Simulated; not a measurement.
# BPd2I3: a trial structure relaxed, part 3 of 3

Aim: relax a trial structure of BPd2I3 and see where it ends.

DFT PBE, scalar-relativistic, plane waves, PAW. Earlier steps stand in the parts before.

### 4 Spin check on a coarse mesh

Input file input.yaml:

```yaml
crystal:
  lattice:
    - [6.29351741, 0.0, 0.0]
    - [-3.146758705, 5.4503459562, 0.0]
    - [0.0, 0.0, 9.0901219069]
  atoms:
    - { symbol: B, position: [0.0, 0.0, 0.0] }
    - { symbol: Pd, position: [0.0, 0.0, 0.8000017472], spin: 1.0 }
    - { symbol: Pd, position: [0.0, 0.0, 0.1999982528], spin: 1.0 }
    - { symbol: I, position: [0.0, 0.0, 0.5] }
    - { symbol: I, position: [0.3333333333, 0.6666666667, 0.5] }
    - { symbol: I, position: [0.6666666667, 0.3333333333, 0.5] }
basis:
  ecutwfc: 420
kpoints:
  mp_grid: { grid: [3, 3, 2] }
hamiltonian:
  xc: pbe
scf:
  occupations: { method: gaussian, width: 0.1 }
  lower_state_search: "off"
output:
  forces: true
  stress: true
  eigenvalues: true
  populations: true
magnetization:
  spin_polarized: true
```

The run is started by

```
dft run input.yaml --threads 1 --pin off --max-ram 2560MiB --backend cpu --events-out ev --progress --plain --runs-dir out
```

What it wrote, shortened:

```text
[...]
SCF converged after 17 iterations
Magnetization: -0.0000 μB (45.0000 up, 45.0000 down)
Absolute magnetization: 0.0001 μB (∫|ρ↑−ρ↓|, with the PAW one-centre terms)
Spin contamination: 0.0000 ħ² per cell (⟨S²⟩ above its minimum at these occupations)
[...]
        0.000000       0.000000       0.127452
  P = ⅓ Tr σ = -0.0205 GPa (-0.205 kbar)
--- Band table (eV; the first three rows and the last of 12) ---
[...]
--- Löwdin populations: 6 sites ---
  site symbol       q [e]    m [muB]
     0      B      3.3710     0.0000
     1     Pd     17.2352     0.0000
     2     Pd     17.2352     0.0000
     3      I     17.4033     0.0000
     4      I     17.1654    -0.0000
     5      I     17.1654    -0.0000
  spilling = 0.004717 (of n_electrons = 90.000000)
```

Wall time 12 s (1 thread of Intel Xeon 6975P-C (Granite Rapids), shared host); peak memory 0.69 GiB.

By site:

| atom | Löwdin electrons |
| --- | --- |
| B1 | 3.37 |
| Pd2 | 17.24 |
| Pd3 | 17.24 |
| I4 | 17.40 |
| I5 | 17.17 |
| I6 | 17.17 |

The Löwdin counts miss 0.42 of the 90 electrons, which the atomic orbitals do not span, so they are no charges.

The same cell is solved with trial moments on Pd. The largest site moment that stays is 0.00 μB and the cell's total 0.00 μB. The workflow keeps spin only above 0.25 μB on a site, so the next run goes without spin.

### 5 Final relaxation

The end of the coarse run is made exact in the group found at a tolerance of 0.06 Å and reduced to its primitive cell.

Input file input.yaml:

```yaml
crystal:
  lattice:
    - [6.29351741, 0.0, 0.0]
    - [-3.146758705, 5.4503459562, 0.0]
    - [0.0, 0.0, 9.0901219069]
  atoms:
    - { symbol: B, position: [0.0, 0.0, 0.0] }
    - { symbol: Pd, position: [0.0, 0.0, 0.8000017472] }
    - { symbol: Pd, position: [0.0, 0.0, 0.1999982528] }
    - { symbol: I, position: [0.0, 0.0, 0.5] }
    - { symbol: I, position: [0.3333333333, 0.6666666667, 0.5] }
    - { symbol: I, position: [0.6666666667, 0.3333333333, 0.5] }
basis:
  ecutwfc: 420
kpoints:
  mp_grid: { grid: [6, 6, 4] }
hamiltonian:
  xc: pbe
scf:
  occupations: { method: gaussian, width: 0.1 }
output:
  forces: true
  stress: true
  eigenvalues: true
  write_density: true
  write_potential: true
  elf: true
  volumetric_format: npy
relax:
  adjacent_minimum: "off"
  f_tol: 0.01
  max_steps: 80
  cell: { stress_tol: 0.05 }
```

The run is started by

```
dft run input.yaml --threads 1 --pin off --max-ram 2560MiB --backend cpu --events-out ev --progress --plain --runs-dir out
```

What it wrote, shortened:

```text
Warning: RAYON_NUM_THREADS=1 ignored (pool sized by the plan → 1); use --threads N
[...]
[... 5 set-up lines as earlier in the session ...]
[...]
Crystal: 6 atoms, lattice volume = 311.808 Å³
Basis set: ecut = 420 eV, 6139 PW (Γ), exchange–correlation on 90×90×128 points (8 copies of the dense FFT grid, shifted against one another)
[...]
WARN: The input density's exchange-correlation potential varies sharply where the density is thin. Do not read a vacuum level from v_tot or v_xc, or from such a field of the output density. On a cell that repeats whose density bears no net charge and no dipole along the vacuum's axis use [...]
  cell:  # Å, volume = 308.1634 Å³
    - [6.251105947369193, 0.0, 0.0]
    - [-3.1255529736845964, 5.413616552169711, 0.0]
    - [0.0, 0.0, 9.106190123746606]
  atoms:
    - { symbol: B, position: [1.2935425925220773e-35, 2.4170751555943337e-35, 9.939380567809214e-22] }
    - { symbol: Pd, position: [4.6016638485347766e-36, 3.300473182004445e-35, 0.8000684211879883] }
    - { symbol: Pd, position: [2.1940233877182903e-35, 3.9630217018120287e-35, 0.19993157881201162] }
    - { symbol: I, position: [1.8430236455001785e-35, 3.0060071732010744e-35, 0.5] }
    - { symbol: I, position: [0.3333333333333333, 0.6666666666666667, 0.5] }
    - { symbol: I, position: [0.6666666666666669, 0.3333333333333333, 0.5] }
```

Run time: 45 s. Hardware: 1 thread of Intel Xeon 6975P-C (Granite Rapids), shared host; peak memory 0.7 GiB.

Relaxation path:

```
step  E - E(step 1) (eV/cell)  largest force component (eV/Å)  pressure (GPa)  volume (Å³)
   1                   0.0000                          0.0290           -0.05       311.81
   2                  -0.0013                          0.0234           -0.04       310.70
   3                  -0.0025                          0.0008            0.00       308.16
   4                  -0.0021                          0.0009            0.00       308.16
```

Step 1 is the start. Step 4 repeats the geometry before it on a plane-wave basis chosen anew for that cell, so its energy need not be comparable with the rows above.

|  | before | after | change |
| --- | --- | --- | --- |
| a (Å) | 6.294 | 6.251 | -0.7 % |
| b (Å) | 6.294 | 6.251 | -0.7 % |
| c (Å) | 9.090 | 9.106 | +0.2 % |
| volume (Å³/atom) | 51.97 | 51.36 | -1.2 % |
| shortest distance (Å) | 1.818 | 1.821 | +0.1 % |
| space group (0.01 Å) | P6/mmm | P6/mmm | same |

Forces and stress were held to the start's 24 operations: a distortion of lower symmetry was not tested.

Density in a lattice plane of the grid's cell (edges 6.25 and 9.11 Å, at 0.000 of the third edge), which holds B and Pd and I.

Ten even steps from '0' (0.00 e/Å³) to '9' (19.08 e/Å³):
```
0000000000000000
0000000000000000
4300000000000003
7510000000000015
4300000000000003
0000000000000000
0000000000000000
0000000000000000
4200000000000002
9500000000000005
4200000000000002
0000000000000000
0000000000000000
0000000000000000
4300000000000003
7510000000000015
4300000000000003
0000000000000000
0000000000000000
0000000000000000
```
Columns run along the first of these edges and rows up along the second, over one cell in 16 and 20 even steps from the bottom left corner. Atoms in the plane (fractional): B at (0.00, 0.00), Pd at (0.00, 0.80), Pd at (0.00, 0.20), I at (0.00, 0.50).

ELF in the same plane.

Ten even steps from '0' (0.00) to '9' (0.75):
```
8997420000024799
6543210000012345
6652100000001256
2662100000001266
6752100000001257
3321000000000123
4442100000001244
8897200111002798
3589401121104985
9279401222104972
3589401121104985
8897200111002798
4442100000001244
3321000000000123
6752100000001257
2662100000001266
6652100000001256
6543210000012345
8997420000024799
0288520000025882
```
Columns run along the first of these edges and rows up along the second, over one cell in 16 and 20 even steps from the bottom left corner. Atoms in the plane (fractional): B at (0.00, 0.00), Pd at (0.00, 0.80), Pd at (0.00, 0.20), I at (0.00, 0.50).

Both are smooth fields of the valence electrons: close to the nuclei they are not physical.

Outside the cores ELF peaks at 0.85 beside I, off the lines to its neighbours, 1.4 Å from I; 0.74 beside B, off the lines to its neighbours, 0.8 Å from B; 0.73 on the B–Pd line, 0.6 Å from B.

### 6 Changing settings: basis.precision f64, n_extra_bands 2, eigensolver.kind davidson

Input file input.yaml:

```yaml
crystal:
  lattice:
    - [6.2511059474, 0.0, 0.0]
    - [-3.1255529737, 5.4136165522, 0.0]
    - [0.0, 0.0, 9.1061901237]
  atoms:
    - { symbol: B, position: [0.0, 0.0, 0.0] }
    - { symbol: Pd, position: [0.0, 0.0, 0.8000684212] }
    - { symbol: Pd, position: [0.0, 0.0, 0.1999315788] }
    - { symbol: I, position: [0.0, 0.0, 0.5] }
    - { symbol: I, position: [0.3333333333, 0.6666666667, 0.5] }
    - { symbol: I, position: [0.6666666667, 0.3333333333, 0.5] }
basis:
  ecutwfc: 420
  precision: f64
kpoints:
  mp_grid: { grid: [6, 6, 4] }
hamiltonian:
  xc: pbe
scf:
  occupations: { method: gaussian, width: 0.1 }
  n_extra_bands: 2
  eigensolver: { kind: davidson }
output:
  forces: true
  eigenvalues: true
  stress: true
```

The run is started by

```
dft run input.yaml --threads 1 --pin off --max-ram 2560MiB --backend cpu --events-out ev --progress --plain --runs-dir out
```

What it wrote, shortened:

```text
Warning: RAYON_NUM_THREADS=1 ignored (pool sized by the plan → 1); use --threads N
scf.n_extra_bands = 2 over 45 filled bands (N_el = 90.0): the run solves 47 bands
[...]
[... 4 set-up lines as earlier in the session ...]
[...]
  atom   3  Pd     0.00000000    -0.00000000     0.00098435
  atom   4  I      0.00000000    -0.00000000     0.00000000
  atom   5  I     -0.00000000    -0.00000000     0.00000000
  atom   6  I     -0.00000000     0.00000000     0.00000000
[...]
--- Stress (GPa, compression-positive) ---
       -0.002037       0.000000       0.000000
       -0.000000      -0.002037       0.000000
        0.000000       0.000000      -0.004606
  P = ⅓ Tr σ = -0.0029 GPa (-0.029 kbar)
--- Band table (eV; the first three rows and the last of 21) ---
[...]
```

Wall time 14 s (1 thread of Intel Xeon 6975P-C (Granite Rapids), shared host); peak memory 0.64 GiB.

| run | ending | energy change | pressure (GPa) | gap (eV) | force (eV/Å) | cycles | time |
| --- | --- | --- | --- | --- | --- | --- | --- |
| step 5 | converged | 0 | 0.0 | 0.00 | 0.00 | - | 45 s |
| variant | converged | 0.0 meV/atom | 0.0 | 0.00 | 0.00 | 9 | 14 s |

The changed arithmetic precision, band count and solver doesn't alter the result here (within 0.5 meV/atom).

### 7 Results

The summary covers parts 1 to 3. Changes of volume or cell count from the first structure of part 1.

```
                              quantity                                                                       value
symmetry at the end (tolerance 0.05 Å)                                                space group P6/mmm (No. 191)
                     conventional cell  a = 6.251 Å, b = 6.251 Å, c = 9.106 Å, α = 90.00°, β = 90.00°, γ = 120.00°
                                volume                                                               51.36 Å³/atom
              energy over the elements                                                               +0.75 eV/atom
                       gap on the mesh                                                                none (metal)
```

**Reading.** The space group P6/mmm (No. 191) is kept, and the volume per atom shrinks by 9.2 % from the first guess. The formation energy is positive, so the separate elements lie lower. No finished test with a distortion of lower symmetry is shown, so the end may be a saddle point. The runs treat I without spin-orbit coupling. Where forces pass 15 eV/Å atoms stand far too close, the PAW spheres overlap strongly and those numbers are rough. Other magnetic orders were not searched.
